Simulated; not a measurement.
**LuAlAs2: how the settings move a single-point run**

Question: which choices in the input matter for LuAlAs2? The cell is built on a prototype (ordering on rocksalt) and needn't be the phase found in nature.

Program: an electronic-structure code. Level of theory: reference: DFT, PBEsol, plane waves, PAW. These are calculated values, not measurements.

3 further runs of the same task are left out: 1 for a known fault of the program, 2 that didn't finish.

## (1) The starting structure

The structure is tetragonal, space group P4/mmm (No. 123). Conventional cell: a = 3.883 Å, b = 3.883 Å, c = 5.620 Å, α = 90.00°, β = 90.00°, γ = 90.00°. Al (site symmetry 4/mmm) has 6 As at 2.75 to 2.81 Å as nearest neighbours. As (site symmetry 4/mmm) has 4 Lu at 2.75 Å and 2 Al at 2.81 Å as nearest neighbours. Around Lu (site symmetry 4/mmm) lie 6 As at 2.75 to 2.81 Å. As (site symmetry 4/mmm) is surrounded by 4 Al at 2.75 Å and 2 Lu at 2.81 Å.

As a file:

```cif
data_structure
_symmetry_space_group_name_H-M 'P 1'
_symmetry_Int_Tables_number 1
_cell_length_a 3.8827
_cell_length_b 3.8827
_cell_length_c 5.6198
_cell_angle_alpha 90.000
_cell_angle_beta 90.000
_cell_angle_gamma 90.000
_cell_volume 84.72
loop_
_atom_site_label
_atom_site_type_symbol
_atom_site_fract_x
_atom_site_fract_y
_atom_site_fract_z
_atom_site_occupancy
Al1 Al 0.00000 0.00000 0.00000 1
As1 As 0.00000 0.00000 0.50000 1
Lu1 Lu 0.50000 0.50000 0.50000 1
As2 As 0.50000 0.50000 0.00000 1
```

## (2) Reference

input.yaml reads:

```yaml
crystal:
  lattice:
    - [3.8827437403, 0.0, 0.0]
    - [0.0, 3.8827437403, 0.0]
    - [0.0, 0.0, 5.619768925]
  atoms:
    - { symbol: Al, position: [0.0, 0.0, 0.0] }
    - { symbol: As, position: [0.0, 0.0, 0.5] }
    - { symbol: Lu, position: [0.5, 0.5, 0.5] }
    - { symbol: As, position: [0.5, 0.5, 0.0] }
kpoints:
  mp_grid: { grid: [4, 4, 4] }
hamiltonian:
  xc: pbesol
scf:
  occupations: { method: fermi_dirac, width: 0.02 }
  n_extra_bands: 5
output:
  forces: true
  stress: true
  eigenvalues: true
```

Command:

```sh
$ dft run input.yaml --threads 4 --pin off --max-ram 3686MiB --backend cpu --events-out ev --progress --plain --runs-dir out
```

Log, shortened:

```text
Warning: RAYON_NUM_THREADS=4 ignored (pool sized by the plan → 4); use --threads N
scf.n_extra_bands = 5 over 29 filled bands (N_el = 58.0): the run solves 34 bands
[...]
Pseudopotentials: kind: paw
Pseudopotential: Al, paw, valence charge 3, recommended cutoff 420 eV (normal), Al.paw
Pseudopotential: As, paw, valence charge 15, recommended cutoff 420 eV (normal), As.paw
Pseudopotential: Lu, paw, valence charge 25, recommended cutoff 420 eV (normal), Lu.paw
Functional definition: PBEsol
[...]
Crystal: 4 atoms, lattice volume = 84.722 Å³
Basis set: ecut = 420 eV, 1675 PW (Γ), exchange–correlation on 54×54×80 points (8 copies of the dense FFT grid, shifted against one another)
Bands: 34, of which v1, the nominal top of the filled ones, is band 29 counted from 1 (28 counted from 0)
Symmetry: 16 space group operations
Space group: P4/mmm (ITA 123), of the structure as read, at distance tolerance 4.4e-5 Å
k-points: 18 of 64
[...]
SCF iter   1: F=—  HF=-24764.809763 eV  |F-HF|=—  |Δ(HF+E_count)|=         —  Δρ=3.74e-3  dr2=3.62e-2  ethr=1.77e-3  ⟨swp⟩=6.9  Hψ=2793  notcnv=0
[...]
SCF iter   9: F=-24764.798324 eV  HF=-24764.798324 eV  |F-HF|=7.38e-9  |Δ(HF+E_count)|=   3.20e-8  Δρ=2.74e-6  dr2=9.43e-9  ethr=1.72e-10  ⟨swp⟩=10.1  Hψ=3454  notcnv=0
[...]
SCF converged after 9 iterations
Free energy (F): -24764.798324 eV
[...]
E sigma→0 (E₀):  -24764.796743 eV
Entropy (-TS):   -0.003162 eV (-0.791 meV/atom)
Fermi energy:    10.935717 eV
[...]
--- Forces (eV/Å), atoms counted from 1 ---
  atom   1  Al    -0.00000000     0.00000000     0.00000000
  atom   2  As     0.00000000     0.00000000     0.00000000
  atom   3  Lu     0.00000000     0.00000000     0.00000000
  atom   4  As     0.00000000     0.00000000     0.00000000
[...]
--- Stress (GPa, compression-positive) ---
       -1.259023       0.000000       0.000000
        0.000000      -1.259023       0.000000
        0.000000       0.000000      -2.044783
  P = ⅓ Tr σ = -1.5209 GPa (-15.209 kbar)
--- Band table (eV; the first three rows and the last of 18) ---
[...]
```

Run time: 2.4 s. Hardware: 4 threads of an Arm CPU, shared host; peak memory 0.42 GiB.

## (3) Changed: mp_grid.shift [0.5, 0.5, 0.5]

input.yaml: that of step 2 with these lines changed.

```diff
@@ -11,3 +11,3 @@
 kpoints:
-  mp_grid: { grid: [4, 4, 4] }
+  mp_grid: { grid: [4, 4, 4], shift: [0.5, 0.5, 0.5] }
 hamiltonian:
```

Command:

```sh
$ dft run input.yaml --threads 4 --pin off --max-ram 3686MiB --backend cpu --events-out ev --progress --plain --runs-dir out
```

Log, shortened:

```text
Warning: RAYON_NUM_THREADS=4 ignored (pool sized by the plan → 4); use --threads N
scf.n_extra_bands = 5 over 29 filled bands (N_el = 58.0): the run solves 34 bands
[...]
[... 5 set-up lines as earlier in the session ...]
[...]
Crystal: 4 atoms, lattice volume = 84.722 Å³
Basis set: ecut = 420 eV, 1675 PW (Γ), exchange–correlation on 54×54×80 points (8 copies of the dense FFT grid, shifted against one another)
Bands: 34, of which v1, the nominal top of the filled ones, is band 29 counted from 1 (28 counted from 0)
[... 2 set-up lines as earlier in the session ...]
k-points: 6 of 64
[...]
SCF iter   1: F=—  HF=-24765.097821 eV  |F-HF|=—  |Δ(HF+E_count)|=         —  Δρ=3.77e-3  dr2=2.47e-2  ethr=1.77e-3  ⟨swp⟩=6.5  Hψ=936  notcnv=0
[...]
SCF iter   8: F=-24765.087722 eV  HF=-24765.087722 eV  |F-HF|=2.03e-8  |Δ(HF+E_count)|=   1.22e-8  Δρ=3.62e-6  dr2=9.00e-9  ethr=1.72e-10  ⟨swp⟩=11.5  Hψ=1314  notcnv=0
[...]
SCF converged after 8 iterations
Free energy (F): -24765.087722 eV
[...]
E sigma→0 (E₀):  -24765.087697 eV
Entropy (-TS):   -0.000051 eV (-0.013 meV/atom)
Fermi energy:    10.791727 eV
[...]
--- Forces (eV/Å), atoms counted from 1 ---
  atom   1  Al    -0.00000000    -0.00000000     0.00000000
  atom   2  As    -0.00000000     0.00000000     0.00000000
  atom   3  Lu     0.00000000     0.00000000     0.00000000
  atom   4  As     0.00000000     0.00000000     0.00000000
[...]
--- Stress (GPa, compression-positive) ---
       -2.777447       0.000000       0.000000
        0.000000      -2.777447       0.000000
        0.000000       0.000000      -0.607556
  P = ⅓ Tr σ = -2.0541 GPa (-20.541 kbar)
--- Band table (eV; the first three rows and the last of 6) ---
[...]
```

Run time: 1.4 s. Hardware: 4 threads of an Arm CPU, shared host; peak memory 0.37 GiB.

Changing the k-point mesh moves the energy by -72.3 meV/atom, and the pressure goes from -1.5 to -2.1 GPa. The energy is not variational in the mesh, so the sign tells nothing. Cost: 8 SCF cycles against 9, 1.4 s against 2.4 s.

## (4) Variant: ecutrho_ratio 8

input.yaml: that of step 2 with these lines changed.

```diff
@@ -17,2 +17,3 @@
   n_extra_bands: 5
+  max_iter: 53
 output:
@@ -21 +22,3 @@
   eigenvalues: true
+basis:
+  ecutrho_ratio: 8
```

Command:

```sh
$ dft run input.yaml --threads 4 --pin off --max-ram 3686MiB --backend cpu --events-out ev --progress --plain --runs-dir out
```

Log, shortened:

```text
Warning: RAYON_NUM_THREADS=4 ignored (pool sized by the plan → 4); use --threads N
scf.n_extra_bands = 5 over 29 filled bands (N_el = 58.0): the run solves 34 bands
[...]
[... 5 set-up lines as earlier in the session ...]
[...]
Crystal: 4 atoms, lattice volume = 84.722 Å³
Basis set: ecut = 420 eV, 1675 PW (Γ), exchange–correlation on 80×80×108 points (8 copies of the dense FFT grid, shifted against one another)
Bands: 34, of which v1, the nominal top of the filled ones, is band 29 counted from 1 (28 counted from 0)
[... 2 set-up lines as earlier in the session ...]
k-points: 18 of 64
[...]
SCF iter   1: F=—  HF=-24764.809796 eV  |F-HF|=—  |Δ(HF+E_count)|=         —  Δρ=3.75e-3  dr2=3.62e-2  ethr=1.77e-3  ⟨swp⟩=6.9  Hψ=2793  notcnv=0
[...]
SCF iter   9: F=-24764.798324 eV  HF=-24764.798324 eV  |F-HF|=7.27e-9  |Δ(HF+E_count)|=   3.20e-8  Δρ=2.74e-6  dr2=9.39e-9  ethr=1.72e-10  ⟨swp⟩=10.1  Hψ=3429  notcnv=0
[...]
SCF converged after 9 iterations
Free energy (F): -24764.798324 eV
[...]
E sigma→0 (E₀):  -24764.796743 eV
Entropy (-TS):   -0.003162 eV (-0.791 meV/atom)
Fermi energy:    10.935718 eV
[...]
--- Forces (eV/Å), atoms counted from 1 ---
  atom   1  Al    -0.00000000    -0.00000000     0.00000000
  atom   2  As     0.00000000     0.00000000     0.00000000
  atom   3  Lu     0.00000000    -0.00000000     0.00000000
  atom   4  As    -0.00000000    -0.00000000     0.00000000
[...]
--- Stress (GPa, compression-positive) ---
       -1.259020       0.000000       0.000000
        0.000000      -1.259020       0.000000
        0.000000       0.000000      -2.044783
  P = ⅓ Tr σ = -1.5209 GPa (-15.209 kbar)
--- Band table (eV; the first three rows and the last of 18) ---
[...]
```

It took 2.6 s on 4 threads of an Arm CPU, shared host; peak memory 0.47 GiB.

Changing the numerical grids hardly moves the energy: 0.0 meV/atom.

## (5) Changed: ecutwfc 600

input.yaml: that of step 2 with these lines changed.

```diff
@@ -21 +21,3 @@
   eigenvalues: true
+basis:
+  ecutwfc: 600
```

Command:

```sh
$ dft run input.yaml --threads 4 --pin off --max-ram 3686MiB --backend cpu --events-out ev --progress --plain --runs-dir out
```

Log, shortened:

```text
Warning: RAYON_NUM_THREADS=4 ignored (pool sized by the plan → 4); use --threads N
scf.n_extra_bands = 5 over 29 filled bands (N_el = 58.0): the run solves 34 bands
[...]
[... 5 set-up lines as earlier in the session ...]
[...]
Crystal: 4 atoms, lattice volume = 84.722 Å³
Basis set: ecut = 600 eV, 2831 PW (Γ), exchange–correlation on 64×64×90 points (8 copies of the dense FFT grid, shifted against one another)
Bands: 34, of which v1, the nominal top of the filled ones, is band 29 counted from 1 (28 counted from 0)
[... 2 set-up lines as earlier in the session ...]
k-points: 18 of 64
[...]
SCF iter   1: F=—  HF=-24764.812116 eV  |F-HF|=—  |Δ(HF+E_count)|=         —  Δρ=3.74e-3  dr2=3.62e-2  ethr=1.77e-3  ⟨swp⟩=6.8  Hψ=2736  notcnv=0
[...]
SCF iter   9: F=-24764.801568 eV  HF=-24764.801568 eV  |F-HF|=8.85e-9  |Δ(HF+E_count)|=   3.15e-8  Δρ=3.18e-6  dr2=1.14e-8  ethr=1.72e-10  ⟨swp⟩=8.9  Hψ=3233  notcnv=0
[...]
SCF converged after 9 iterations
Free energy (F): -24764.801568 eV
[...]
E sigma→0 (E₀):  -24764.799987 eV
Entropy (-TS):   -0.003163 eV (-0.791 meV/atom)
Fermi energy:    10.935388 eV
[...]
--- Forces (eV/Å), atoms counted from 1 ---
  atom   1  Al    -0.00000000     0.00000000     0.00000000
  atom   2  As     0.00000000    -0.00000000     0.00000000
  atom   3  Lu     0.00000000     0.00000000     0.00000000
  atom   4  As     0.00000000     0.00000000     0.00000000
[...]
--- Stress (GPa, compression-positive) ---
       -1.264998       0.000000       0.000000
        0.000000      -1.264998       0.000000
        0.000000       0.000000      -2.048803
  P = ⅓ Tr σ = -1.5263 GPa (-15.263 kbar)
--- Band table (eV; the first three rows and the last of 18) ---
[...]
```

It took 3.5 s on 4 threads of an Arm CPU, shared host; peak memory 0.5 GiB.

Changing the cutoff moves the energy by -0.8 meV/atom. More plane waves (600 against 420 eV) lower the energy, so the reference carries about that much basis error. Cost: 3.5 s against 2.4 s.

## (6) Variant: mp_grid.grid [8, 8, 1]

input.yaml: that of step 2 with these lines changed.

```diff
@@ -11,3 +11,3 @@
 kpoints:
-  mp_grid: { grid: [4, 4, 4] }
+  mp_grid: { grid: [8, 8, 1] }
 hamiltonian:
```

Command:

```sh
$ dft run input.yaml --threads 4 --pin off --max-ram 3686MiB --backend cpu --events-out ev --progress --plain --runs-dir out
```

Log, shortened:

```text
Warning: RAYON_NUM_THREADS=4 ignored (pool sized by the plan → 4); use --threads N
scf.n_extra_bands = 5 over 29 filled bands (N_el = 58.0): the run solves 34 bands
[...]
[... 5 set-up lines as earlier in the session ...]
[...]
Crystal: 4 atoms, lattice volume = 84.722 Å³
Basis set: ecut = 420 eV, 1675 PW (Γ), exchange–correlation on 54×54×80 points (8 copies of the dense FFT grid, shifted against one another)
Bands: 34, of which v1, the nominal top of the filled ones, is band 29 counted from 1 (28 counted from 0)
[... 2 set-up lines as earlier in the session ...]
k-points: 15 of 64
[...]
SCF iter   1: F=—  HF=-24763.898443 eV  |F-HF|=—  |Δ(HF+E_count)|=         —  Δρ=1.12e-2  dr2=2.13e-1  ethr=1.77e-3  ⟨swp⟩=6.9  Hψ=2324  notcnv=0
[...]
SCF iter   9: F=-24763.839334 eV  HF=-24763.839334 eV  |F-HF|=4.56e-8  |Δ(HF+E_count)|=   3.62e-7  Δρ=7.17e-6  dr2=5.76e-8  ethr=1.72e-10  ⟨swp⟩=10.0  Hψ=3591  notcnv=0
[...]
SCF converged after 9 iterations
Free energy (F): -24763.839334 eV
[...]
E sigma→0 (E₀):  -24763.838419 eV
Entropy (-TS):   -0.001830 eV (-0.457 meV/atom)
Fermi energy:    11.182397 eV
[...]
--- Forces (eV/Å), atoms counted from 1 ---
  atom   1  Al    -0.00000000    -0.00000000     0.00000000
  atom   2  As    -0.00000000    -0.00000000     0.00000000
  atom   3  Lu     0.00000000     0.00000000     0.00000000
  atom   4  As    -0.00000000    -0.00000000     0.00000000
[...]
--- Stress (GPa, compression-positive) ---
       -4.835826       0.000000       0.000000
        0.000000      -4.835826       0.000000
        0.000000       0.000000      16.794704
  P = ⅓ Tr σ = 2.3744 GPa (23.744 kbar)
--- Band table (eV; the first three rows and the last of 15) ---
[...]
```

Run time: 2.4 s. Hardware: 4 threads of an Arm CPU, shared host; peak memory 0.4 GiB.

Changing the k-point mesh moves the energy by +239.7 meV/atom, and the pressure goes from -1.5 to 2.4 GPa. The energy is not variational in the mesh, so the sign tells nothing.

## (7) Changed: occupations.method cold, occupations.width 0.2

input.yaml: that of step 2 with these lines changed.

```diff
@@ -15,3 +15,3 @@
 scf:
-  occupations: { method: fermi_dirac, width: 0.02 }
+  occupations: { method: cold, width: 0.2 }
   n_extra_bands: 5
```

Command:

```sh
$ dft run input.yaml --threads 4 --pin off --max-ram 3686MiB --backend cpu --events-out ev --progress --plain --runs-dir out
```

Log, shortened:

```text
Warning: RAYON_NUM_THREADS=4 ignored (pool sized by the plan → 4); use --threads N
scf.n_extra_bands = 5 over 29 filled bands (N_el = 58.0): the run solves 34 bands
[...]
[... 5 set-up lines as earlier in the session ...]
[...]
Crystal: 4 atoms, lattice volume = 84.722 Å³
Basis set: ecut = 420 eV, 1675 PW (Γ), exchange–correlation on 54×54×80 points (8 copies of the dense FFT grid, shifted against one another)
Bands: 34, of which v1, the nominal top of the filled ones, is band 29 counted from 1 (28 counted from 0)
[... 2 set-up lines as earlier in the session ...]
[...]
SCF converged after 9 iterations
Stability not checked: this state was not tested for a lower state beside it, because cold or Methfessel-Paxton smearing, or corrected tetrahedra, fill the levels in a way that the test cannot read (fill_not_monotonic; see scf.lower_state_search)
Free energy (F): -24764.793900 eV
[...]
E sigma→0 (E₀):  -24764.795869 eV
Entropy (-TS):   0.005908 eV (1.477 meV/atom)
Fermi energy:    10.949402 eV
[...]
--- Forces (eV/Å), atoms counted from 1 ---
  atom   1  Al    -0.00000000     0.00000000     0.00000000
  atom   2  As     0.00000000     0.00000000     0.00000000
  atom   3  Lu     0.00000000     0.00000000     0.00000000
  atom   4  As     0.00000000    -0.00000000     0.00000000
[...]
--- Stress (GPa, compression-positive) ---
       -1.327410       0.000000       0.000000
        0.000000      -1.327410       0.000000
        0.000000       0.000000      -2.147183
  P = ⅓ Tr σ = -1.6007 GPa (-16.007 kbar)
--- Band table (eV; the first three rows and the last of 18) ---
[...]
```

Run time: 2.5 s. Hardware: 4 threads of an Arm CPU, shared host; peak memory 0.42 GiB.

Changing the smearing hardly moves the energy: +0.2 meV/atom.

## (8) Changed: occupations.method cold, occupations.width 0.001

input.yaml: that of step 2 with these lines changed.

```diff
@@ -15,3 +15,3 @@
 scf:
-  occupations: { method: fermi_dirac, width: 0.02 }
+  occupations: { method: cold, width: 0.001 }
   n_extra_bands: 5
```

Command:

```sh
$ dft run input.yaml --threads 4 --pin off --max-ram 3686MiB --backend cpu --events-out ev --progress --plain --runs-dir out
```

Log, shortened:

```text
Warning: RAYON_NUM_THREADS=4 ignored (pool sized by the plan → 4); use --threads N
scf.n_extra_bands = 5 over 29 filled bands (N_el = 58.0): the run solves 34 bands
[...]
[... 5 set-up lines as earlier in the session ...]
[...]
Crystal: 4 atoms, lattice volume = 84.722 Å³
Basis set: ecut = 420 eV, 1675 PW (Γ), exchange–correlation on 54×54×80 points (8 copies of the dense FFT grid, shifted against one another)
Bands: 34, of which v1, the nominal top of the filled ones, is band 29 counted from 1 (28 counted from 0)
[... 2 set-up lines as earlier in the session ...]
[...]
SCF converged after 21 iterations
Stability not checked: this state was not tested for a lower state beside it, because cold or Methfessel-Paxton smearing, or corrected tetrahedra, fill the levels in a way that the test cannot read (fill_not_monotonic; see scf.lower_state_search)
Free energy (F): -24764.796435 eV
[...]
E sigma→0 (E₀):  -24764.796431 eV
Entropy (-TS):   -0.000014 eV (-0.003 meV/atom)
Fermi energy:    10.939153 eV
[...]
--- Forces (eV/Å), atoms counted from 1 ---
  atom   1  Al    -0.00000000    -0.00000000     0.00000000
  atom   2  As    -0.00000000     0.00000000     0.00000000
  atom   3  Lu     0.00000000     0.00000000     0.00000000
  atom   4  As     0.00000000     0.00000000     0.00000000
[...]
--- Stress (GPa, compression-positive) ---
       -1.334400       0.000000       0.000000
        0.000000      -1.334400       0.000000
        0.000000       0.000000      -1.957445
  P = ⅓ Tr σ = -1.5421 GPa (-15.421 kbar)
--- Band table (eV; the first three rows and the last of 18) ---
[...]
```

It took 3.6 s on 4 threads of an Arm CPU, shared host; peak memory 0.41 GiB.

Changing the smearing hardly moves the energy: +0.1 meV/atom. Cost: 21 SCF cycles against 9, 3.6 s against 2.4 s.

## (9) Comparison

```
                                                run     ending        energy change  pressure (GPa)  gap (eV)  force (eV/Å)  cycles   time
                                          reference  converged                    0            -1.5      0.00          0.00       9  2.4 s
                   1: mp_grid.shift [0.5, 0.5, 0.5]  converged       -72.3 meV/atom            -2.1      0.00          0.00       8  1.4 s
                                 2: ecutrho_ratio 8  converged         0.0 meV/atom            -1.5      0.00          0.00       9  2.6 s
                                     3: ecutwfc 600  converged        -0.8 meV/atom            -1.5      0.00          0.00       9  3.5 s
                          4: mp_grid.grid [8, 8, 1]  converged      +239.7 meV/atom             2.4      0.00          0.00       9  2.4 s
  5: occupations.method cold, occupations.width 0.2  converged  +0.2 meV/atom (σ→0)            -1.6      0.00          0.00       9  2.5 s
6: occupations.method cold, occupations.width 0.001  converged  +0.1 meV/atom (σ→0)            -1.5      0.00          0.00      21  3.6 s
```

Residual by cycle in the longest SCF loop of each run; runs are numbered as in the table. The quantity is the density residual dr2, in eV.

```
cycle  reference    run 1   run 2    run 3    run 4    run 5    run 6
    1     0.0362   0.0247  0.0362   0.0362    0.213    0.034   0.0397
    3     0.0013  0.00136  0.0013  0.00152  0.00868  0.00159  0.00421
    5     9.5e-5   3.6e-5  9.5e-5   1.0e-4   5.2e-4   9.4e-5   3.4e-4
    6     1.3e-5   1.6e-6  1.3e-5   1.4e-5   2.3e-5   1.0e-5   4.3e-4
    8     1.4e-7   9.0e-9  1.4e-7   1.0e-7   8.1e-7   1.3e-7   1.6e-4
   10          -        -       -        -        -        -   6.6e-5
   12          -        -       -        -        -        -  0.00179
   14          -        -       -        -        -        -   3.1e-5
   16          -        -       -        -        -        -   5.0e-5
   17          -        -       -        -        -        -   1.1e-5
   19          -        -       -        -        -        -   2.5e-5
   21          -        -       -        -        -        -   7.8e-8
```

Of the variants the dearest is «occupations.method cold, occupations.width 0.001» (3.6 s), the cheapest «mp_grid.shift [0.5, 0.5, 0.5]» (1.4 s), on a shared host.
